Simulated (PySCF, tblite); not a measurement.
**C3H10GeOSi: geometry, infrared bands and NMR shifts**

Wanted: the infrared bands and NMR shifts of C3H10GeOSi (`C[C@@H](C=O)[GeH2][SiH3]`), by calculation.

The runs use tblite 0.8.0 and PySCF 2.14.0, with density-fitted response routines of our own; the level of theory stands in each step. All values are computed, except where a source is named. Atoms are numbered from 0 throughout.

**1. The starting structure**

16 atoms, charge 0, multiplicity 1; geometry from: force field or distance geometry start.

Bonds of the start (Å): C0–C1 1.49, C1–C2 1.48, C2–O3 1.24, C1–Ge4 1.91, Ge4–Si5 2.29, C0–H6 1.13, C0–H7 1.12, C0–H8 1.10, C1–H9 1.12, C2–H10 1.11, Ge4–H11 1.57, Ge4–H12 1.57, Si5–H13 1.50, Si5–H14 1.49, Si5–H15 1.47.

**2. Geometry optimisation with GFN2-xTB**

Job settings and geometry (Å):

```
{"job": {"kind": "relax", "xc": "GFN2-xTB", "basis": "xTB"}, "charge": 0, "multiplicity": 1}
C     -1.031400     0.288600     1.270200
C     -1.021200    -0.477500    -0.010400
C     -1.945200     0.152400    -0.979800
O     -1.532800     0.587900    -2.069800
Ge     0.689900    -0.623900    -0.857100
Si     2.428700     0.337600     0.273400
H     -1.981700     0.011400     1.817600
H     -1.156300     1.390900     1.097800
H     -0.202200     0.057900     1.954500
H     -1.420700    -1.504200     0.183600
H     -3.030400     0.251800    -0.758200
H      0.988300    -2.125400    -1.196000
H      0.585000     0.076700    -2.257100
H      3.468900    -0.700400     0.554500
H      3.140200     1.331500    -0.575400
H      2.013200     0.953600     1.540600
```

Launch:

```
$ OMP_NUM_THREADS=1 python probes_run.py task.json out
```

The driver reads the jobs from task.json and runs them one after another.

The program printed:

```text
step      E/eV     max force
  0    -522.23886    3.336
  1    -522.45172    4.220
  2    -522.60111    0.793
  3    -522.63972    0.567
  4    -522.68142    0.491
  5    -522.70115    0.485
  6    -522.72402    0.340
  7    -522.73754    0.324
  8    -522.75346    0.327
  9    -522.76620    0.358
 10    -522.77640    0.296
 11    -522.78313    0.184
 12    -522.78806    0.195
 13    -522.79229    0.163
 14    -522.79549    0.159
 15    -522.79782    0.129
 16    -522.80019    0.153
 17    -522.80266    0.151
 18    -522.80469    0.103
 19    -522.80608    0.110
 20    -522.80711    0.101
 21    -522.80819    0.127
 22    -522.80969    0.134
 23    -522.81165    0.115
 24    -522.81382    0.127
 25    -522.81576    0.111
 26    -522.81719    0.094
 27    -522.81833    0.085
 28    -522.81964    0.086
 29    -522.82118    0.099
 30    -522.82266    0.106
 31    -522.82389    0.107
 32    -522.82485    0.097
 33    -522.82577    0.081
 34    -522.82682    0.105
 35    -522.82773    0.086
 36    -522.82837    0.046
 37    -522.82886    0.049
 38    -522.82933    0.067
 39    -522.82984    0.082
 40    -522.83032    0.063
 41    -522.83075    0.073
 42    -522.83119    0.050
 43    -522.83180    0.070
 44    -522.83218    0.063
 45    -522.83266    0.055
 46    -522.83307    0.046
 47    -522.83351    0.063
 48    -522.83398    0.055
 49    -522.83452    0.050
 50    -522.83507    0.062
 51    -522.83555    0.060
 52    -522.83586    0.043
 53    -522.83602    0.029
 54    -522.83616    0.032
 55    -522.83631    0.038
 56    -522.83648    0.044
 57    -522.83662    0.029
 58    -522.83670    0.027
 59    -522.83677    0.033
 60    -522.83688    0.041
 61    -522.83713    0.063
 62    -522.83752    0.067
 63    -522.83794    0.042
 64    -522.83826    0.043
 65    -522.83852    0.043
 66    -522.83887    0.058
 67    -522.83944    0.070
 68    -522.84036    0.116
 69    -522.84167    0.147
 70    -522.84328    0.134
 71    -522.84516    0.117
 72    -522.84739    0.151
 73    -522.85029    0.174
 74    -522.85491    0.277
 75    -522.86118    0.330
 76    -522.86225    0.396
 77    -522.87368    0.335
 78    -522.87987    0.127
 79    -522.88620    0.160
 80    -522.89116    0.318
 81    -522.89832    0.216
 82    -522.90256    0.167
 83    -522.91154    0.266
 84    -522.92114    0.250
 85    -522.92701    0.160
 86    -522.93121    0.246
 87    -522.93281    0.123
 88    -522.93449    0.116
 89    -522.93743    0.171
 90    -522.94285    0.213
 91    -522.94927    0.244
 92    -522.95569    0.251
 93    -522.96040    0.128
 94    -522.96338    0.122
 95    -522.96615    0.146
 96    -522.96953    0.210
 97    -522.97408    0.203
 98    -522.98120    0.166
 99    -522.98544    0.198
100    -522.99117    0.257
101    -522.99566    0.248
102    -522.99944    0.115
103    -523.00172    0.137
104    -523.00365    0.109
105    -523.00532    0.087
106    -523.00641    0.083
107    -523.00715    0.089
108    -523.00804    0.086
109    -523.00927    0.078
110    -523.01058    0.073
111    -523.01157    0.066
112    -523.01236    0.072
113    -523.01306    0.060
114    -523.01365    0.054
115    -523.01414    0.055
116    -523.01465    0.059
117    -523.01528    0.065
118    -523.01600    0.077
119    -523.01665    0.058
120    -523.01711    0.069
121    -523.01746    0.081
122    -523.01787    0.074
123    -523.01838    0.062
124    -523.01886    0.057
125    -523.01916    0.042
126    -523.01938    0.034
127    -523.01961    0.041
128    -523.01989    0.043
129    -523.02015    0.029
130    -523.02024    0.018
131    -523.02030    0.019
132    -523.02037    0.028
133    -523.02047    0.030
134    -523.02058    0.020
135    -523.02067    0.017
136    -523.02075    0.018
137    -523.02084    0.028
138    -523.02094    0.031
139    -523.02103    0.021
140    -523.02110    0.014
141    -523.02116    0.014
142    -523.02123    0.020
143    -523.02131    0.021
144    -523.02139    0.020
145    -523.02146    0.014
146    -523.02149    0.012
147    -523.02152    0.012
148    -523.02154    0.011
149    -523.02157    0.015
150    -523.02163    0.018
151    -523.02171    0.022
152    -523.02180    0.023
153    -523.02185    0.018
154    -523.02189    0.016
155    -523.02192    0.020
156    -523.02197    0.020
157    -523.02202    0.014
158    -523.02205    0.014
159    -523.02209    0.012
160    -523.02211    0.011
161    -523.02213    0.009
```

Step by step: (not every step is listed)

```tsv
step	energy from step 0 (eV)	largest force (eV/Å)
0	0.0000	3.3357
1	-0.2129	4.2199
2	-0.3622	0.7927
3	-0.4009	0.5671
4	-0.4426	0.4905
5	-0.4623	0.4852
6	-0.4852	0.3401
7	-0.4987	0.3237
8	-0.5146	0.3268
22	-0.5708	0.1340
36	-0.5895	0.0459
50	-0.5962	0.0617
64	-0.5994	0.0430
78	-0.6410	0.1274
92	-0.7168	0.2513
106	-0.7675	0.0834
120	-0.7782	0.0690
134	-0.7817	0.0195
148	-0.7827	0.0114
156	-0.7831	0.0196
157	-0.7832	0.0141
158	-0.7832	0.0142
159	-0.7832	0.0117
160	-0.7832	0.0108
161	-0.7833	0.0087
```

Close pairs (by a distance rule), those that changed most:

```tsv
bond	before (Å)	after (Å)	change (Å)
C1–Ge4	1.915	2.017	+0.103
Ge4–H12	1.569	1.511	-0.058
Ge4–Si5	2.286	2.343	+0.057
Ge4–H11	1.568	1.523	-0.045
C0–H6	1.131	1.090	-0.041
C2–O3	1.244	1.205	-0.039
C0–H7	1.123	1.089	-0.033
Si5–H13	1.496	1.465	-0.031
```

The final coordinates are the input of the step that follows.

**3. Infrared spectrum with GFN2-xTB**

Job settings and geometry (Å):

```
{"job": {"kind": "ir", "xc": "GFN2-xTB", "basis": "xTB"}, "charge": 0, "multiplicity": 1}
C     -1.365068    -0.486043     1.395644
C     -1.086774    -0.464032    -0.101603
C     -1.375611     0.853514    -0.711596
O     -0.687855     1.331219    -1.578591
Ge     0.801122    -0.891925    -0.669164
Si     2.316348     0.845798    -0.252949
H     -2.405156    -0.237468     1.609013
H     -0.727331     0.230563     1.911743
H     -1.156857    -1.476370     1.796520
H     -1.757147    -1.179217    -0.591571
H     -2.258272     1.401184    -0.325892
H      1.089216    -2.210296     0.037171
H      0.676292    -1.347869    -2.104020
H      3.535036     0.304807     0.354065
H      2.666517     1.547213    -1.482214
H      1.727942     1.787866     0.702034
```

The program printed:

```text
mode    cm-1     km/mol
  1      43.5      0.38
  2      57.8      0.12
  3      76.3      1.36
  4      84.1     12.60
  5     157.3     12.47
  6     189.0      1.08
  7     224.8     12.09
  8     332.9     32.19
  9     348.8     16.34
 10     366.6      3.99
 11     465.6      3.71
 12     480.7     26.13
 13     491.9      8.20
 14     593.4     44.29
 15     636.4    214.15
 16     666.6    398.19
 17     775.2    187.28
 18     776.9    279.13
 19     792.5    242.30
 20     831.3      7.55
 21     884.1    148.00
 22     939.0     19.95
 23     970.5     39.43
 24    1074.0      1.14
 25    1109.1      4.26
 26    1173.6     31.83
 27    1246.2      9.11
 28    1353.4     23.99
 29    1409.6      3.04
 30    1496.4      5.90
 31    1500.3      2.40
 32    1742.8    197.53
 33    1842.9    420.36
 34    1940.7    505.60
 35    2240.7    373.60
 36    2241.4    183.81
 37    2303.3    256.47
 38    2750.5    174.13
 39    2896.5     14.06
 40    2995.2     56.73
 41    3011.5     31.91
 42    3023.0     16.46
```

Which atoms move in the most intense modes:

```tsv
cm⁻¹	km/mol	atoms
636	214.2	H12 80 %
667	398.2	H11 44 %
777	279.1	H13 41 %, H14 37 %
792	242.3	H13 46 %, H15 45 %
1843	420.4	H11 85 %, H12 14 %
1941	505.6	H12 85 %, H11 13 %
2241	373.6	H13 49 %, H15 47 %
2303	256.5	H14 96 %
```

**4. Nuclear shieldings: PBE0/pcSseg-1**

Same as in step 3 but for these lines:

```diff
@@ -1,2 +1,2 @@
-{"job": {"kind": "ir", "xc": "GFN2-xTB", "basis": "xTB"}, "charge": 0, "multiplicity": 1}
+{"job": {"kind": "nmr", "xc": "PBE0", "basis": "pcSseg-1"}, "charge": 0, "multiplicity": 1}
 C     -1.365068    -0.486043     1.395644
```

With the program's defaults for keys left out, this is: GIAO PBE0/pcSseg-1 NMR shielding, non-relativistic, gas phase.

The program printed:

```text
coarse grid: 59272 points
cycle   1  E = -2561.0253948162  dE = -1.744e-01  |g| = 1.106e+00  |ddm| = 3.603e+00
cycle   2  E = -2560.6679080499  dE =  3.575e-01  |g| = 1.717e+00  |ddm| = 2.169e+00
cycle   3  E = -2561.1435681084  dE = -4.757e-01  |g| = 3.990e-01  |ddm| = 1.821e+00
cycle   4  E = -2561.1708814983  dE = -2.731e-02  |g| = 8.375e-02  |ddm| = 3.224e-01
cycle   5  E = -2561.1718882856  dE = -1.007e-03  |g| = 1.700e-02  |ddm| = 7.917e-02
cycle   6  E = -2561.1719555614  dE = -6.728e-05  |g| = 5.799e-03  |ddm| = 1.937e-02
cycle   7  E = -2561.1719625343  dE = -6.973e-06  |g| = 1.284e-03  |ddm| = 5.696e-03
final grid: 123520 points
cycle   8  E = -2561.1720107037  dE =  3.499e-07  |g| = 2.174e-03  |ddm| = 4.746e-03
cycle   9  E = -2561.1720085168  dE =  2.187e-06  |g| = 4.151e-03  |ddm| = 4.770e-03
cycle  10  E = -2561.1720115446  dE = -3.028e-06  |g| = 4.036e-04  |ddm| = 3.122e-03
cycle  11  E = -2561.1720115780  dE = -3.332e-08  |g| = 3.804e-05  |ddm| = 3.746e-04
cycle  12  E = -2561.1720115783  dE = -3.415e-10  |g| = 7.164e-06  |ddm| = 5.405e-05
converged SCF energy = -2561.1720115783

GIAO shielding tensors (ppm)
atom      isotropic    diamagn.    paramagn.     s11        s22        s33       span
  0 C      174.063     247.926     -73.864    162.519    171.650    188.020     25.501
  1 C      142.286     257.422    -115.136    117.848    132.747    176.264     58.415
  2 C      -29.980     249.744    -279.723   -124.234    -53.202     87.497    211.731
  3 O     -358.778     403.567    -762.345   -947.751   -439.928    311.346   1259.098
  4 Ge    1588.775    2758.068   -1169.293   1508.818   1564.372   1693.135    184.316
  5 Si     459.766     879.702    -419.936    452.321    456.936    470.041     17.720
  6 H       29.840      29.653       0.187     25.153     26.699     37.667     12.514
  7 H       30.629      31.338      -0.709     25.137     30.660     36.091     10.954
  8 H       30.198      30.495      -0.297     25.114     29.241     36.239     11.125
  9 H       29.270      33.068      -3.798     24.060     29.368     34.382     10.322
 10 H       21.633      29.126      -7.493     18.684     20.460     25.756      7.071
 11 H       28.200      30.862      -2.662     21.609     23.412     39.580     17.970
 12 H       27.637      30.657      -3.020     21.388     22.142     39.380     17.993
 13 H       28.188      28.156       0.031     24.166     25.678     34.719     10.553
 14 H       27.942      28.179      -0.237     24.026     25.539     34.262     10.236
 15 H       28.425      28.843      -0.418     24.251     27.560     33.463      9.212
```

It took 61 s on 1 thread of Arm Neoverse N1, shared host; peak memory 0.88 GiB.

The references, computed at this level on geometries of the same kind, shield at (ppm): 1H TMS 31.72, 13C TMS 186.9, 29Si TMS 349.2, 17O H2O 336.1, 73Ge GeMe4 1331. Their shielding less the atom's gives the shift. The references are single molecules in the gas phase, so shifts against H2O, NH3, PH3, H3PO4 or CFCl3 are not on the usual liquid scales and can be off by tens of ppm. Atoms listed in one row are averaged.

```tsv
atoms	environment	σ (ppm)	δ (ppm)
C2	aldehyde carbonyl carbon	-30.0	216.9
C1	sp3 CH bonded to Ge, α to a carbonyl	142.3	44.6
C0	methyl carbon	174.1	12.9
H10	hydrogen on an aldehyde carbonyl carbon	21.63	10.08
H12	hydrogen on a germanium bonded to C, Si	27.64	4.08
H13, H14, H15	hydrogen on a silicon bonded to Ge	28.18	3.53
H11	hydrogen on a germanium bonded to C, Si	28.20	3.52
H9	hydrogen on an sp3 CH bonded to Ge, α to a carbonyl	29.27	2.45
H6, H7, H8	hydrogen on a methyl carbon	30.22	1.49
O3	aldehyde oxygen	-358.8	694.9
Ge4	germanium bonded to C, Si, 2 H	1589	-258
Si5	silicon bonded to Ge, 3 H	459.8	-110.6
```

The run also stored atomic charges by several schemes (e):

```tsv
atoms	Mulliken	IAO	Hirshfeld	ESP fit
C0	-0.21	-0.41	-0.12	-0.46
C1	-0.64	-0.37	-0.11	0.08
C2	0.33	0.27	0.13	0.35
O3	-0.36	-0.39	-0.20	-0.44
Ge4	0.03	0.33	0.23	0.15
Si5	0.40	0.33	0.22	0.26
```

Mayer bond orders: C0–C1 1.01, C1–C2 0.94, C2–O3 1.96, C1–Ge4 0.84, Ge4–Si5 0.90.

Orbitals, density, ELF and potential are computed afterwards from the orbital file.

Frontier orbitals at PBE0/pcSseg-1, with the share of their density that lies nearest to each atom:

```tsv
orbital	energy (eV)	lies on
HOMO	-7.64	O3 56 %; H10 14 %; C1 11 %
LUMO	-0.98	C2 41 %; O3 29 %; H10 10 %
```

ELF in a plane through or near 5 of the atoms.

Values, 10 rows by 14 columns:
```
0.00 0.00 0.00 0.00 0.00 0.00 0.00 0.00 0.00 0.00 0.00 0.00 0.00 0.00
0.00 0.00 0.00 0.00 0.00 0.00 0.00 0.00 0.00 0.01 0.00 0.00 0.00 0.00
0.00 0.00 0.01 0.07 0.01 0.00 0.19 0.13 0.27 0.99 0.31 0.00 0.00 0.00
0.00 0.01 0.81 0.95 0.35 0.02 0.10 0.44 0.73 0.97 0.16 0.00 0.00 0.00
0.00 0.02 0.61 0.93 0.18 0.45 0.03 0.08 0.11 0.03 0.35 0.14 0.00 0.00
0.00 0.01 0.34 0.58 0.74 0.45 0.21 0.06 0.60 0.42 1.00 0.95 0.00 0.00
0.00 0.08 0.99 1.00 0.79 0.31 0.12 0.02 0.49 0.93 0.37 0.10 0.00 0.00
0.00 0.00 0.57 0.90 0.10 0.02 0.07 0.01 0.67 1.00 0.75 0.00 0.00 0.00
0.00 0.00 0.00 0.00 0.00 0.00 0.01 0.00 0.00 0.03 0.00 0.00 0.00 0.00
0.00 0.00 0.00 0.00 0.00 0.00 0.00 0.00 0.00 0.00 0.00 0.00 0.00 0.00
```
The map spans 11.7 Å across and 9.5 Å up, centred on the molecule. Atoms in the plane (x, y in Å): C0 (1.8, -0.6), Si5 (-2.4, 0.0), H6 (2.8, -0.2), H8 (1.9, -1.7), H13 (-3.3, -1.1).

On the surface of density 0.002 e/bohr³ the electrostatic potential runs from -1.42 V near O3 to 1.07 V near H10.

**5. What came out**

```
                                                              quantity                                    value
                             strongest single infrared mode (GFN2-xTB)                    1941 cm⁻¹, 506 km/mol
                                          zero-point energy (GFN2-xTB)                            69.4 kcal/mol
                                13C shifts against TMS (PBE0/pcSseg-1)                    216.9, 44.6, 12.9 ppm
1H shifts against TMS (PBE0/pcSseg-1, means over atoms taken as alike)  10.08, 4.08, 3.53, 3.52, 2.45, 1.49 ppm
                                17O shifts against H2O (PBE0/pcSseg-1)                                694.9 ppm
                             73Ge shifts against GeMe4 (PBE0/pcSseg-1)                                 -258 ppm
                               29Si shifts against TMS (PBE0/pcSseg-1)                               -110.6 ppm
                                 surface potential, least and greatest                       -1.42 V and 1.07 V
```

Over 161 steps the energy fell by 0.783 eV; of the close pairs, C1–Ge4 changed most, 1.915 to 2.017 Å. No mode is imaginary among the 42: a minimum at this level. The strongest single mode, at 1941 cm⁻¹, moves mainly H12. Unscaled tight-binding wavenumbers are off by several per cent, some by more. Its intensities can rank the bands wrongly. The most deshielded carbon is C2 (aldehyde carbonyl carbon), at 216.9 ppm: low-lying n→π* states of the double bond to the heteroatom give a large paramagnetic term (-280 ppm). The most deshielded hydrogen is H10 (hydrogen on an aldehyde carbonyl carbon), at 10.08 ppm: the C=O anisotropy and electron withdrawal place aldehyde protons far downfield. At PBE0/pcSseg-1: The widest tensor belongs to O3: span 1259 ppm, with a paramagnetic part of -762 ppm. By nearest atom (PBE0/pcSseg-1), the HOMO sits on O3 56 %; H10 14 % and the LUMO on C2 41 %; O3 29 %. Spin-orbit coupling is left out, which matters for shieldings and couplings at and beside the heavy atoms.
